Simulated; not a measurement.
What does this script print? It uses an electronic-structure code through its Python package.

Script `disp.py`:
```python
"""Size of D3 and D4 in CH4BClS."""

import dft as az

BASIS = "def2-SVP"


def main() -> None:
    geometry_ang = [
        ("S", (0.1757, 0.8489, -1.5359)),
        ("C", (-0.3946, 0.1859, 0.0416)),
        ("B", (0.7781, -0.6341, 0.6572)),
        ("Cl", (0.7016, -2.4277, 1.0094)),
        ("H", (-1.1215, 1.4982, -1.7741)),
        ("H", (-1.2638, -0.4623, -0.1179)),
        ("H", (-0.6492, 1.0089, 0.7399)),
        ("H", (1.8658, -0.0748, 0.9239)),
    ]
    molecule = az.Crystal.molecule()
    for symbol, xyz in geometry_ang:
        molecule = molecule.atom(symbol, xyz)

    calculation = (
        molecule.calculation()
        .basis(gaussian=BASIS)
        .scf(lower_state_search="off")
    )
    for name in ["pbe", "blyp"]:
        for correction in ("d3bj", "d4"):
            summary = calculation.functional(name, dispersion=correction).run(threads=1, backend="cpu").report
            print(f"{name:8s} {correction:5s} total {summary['free_energy_ev']:.5f} eV, of which dispersion {1000 * summary['dispersion']['energy']['ev']:.2f} meV")


if __name__ == "__main__":
    main()
```

`python disp.py` gives:
```text
pbe      d3bj  total -25116.02988 eV, of which dispersion -178.09 meV
pbe      d4    total -25116.02093 eV, of which dispersion -169.14 meV
blyp     d3bj  total -25127.35891 eV, of which dispersion -390.20 meV
blyp     d4    total -25127.34394 eV, of which dispersion -375.24 meV
```

These settings explore the input space; basis and method may be short of convergence. The geometry is a force-field or estimated start, not a minimum of this method, and the basis set is short of its limit. D4 holds the three-body term, and d3bj doesn't. Timing: 4 s on 1 thread of Arm Neoverse V2, on a shared host, peak memory 0.16 GiB.
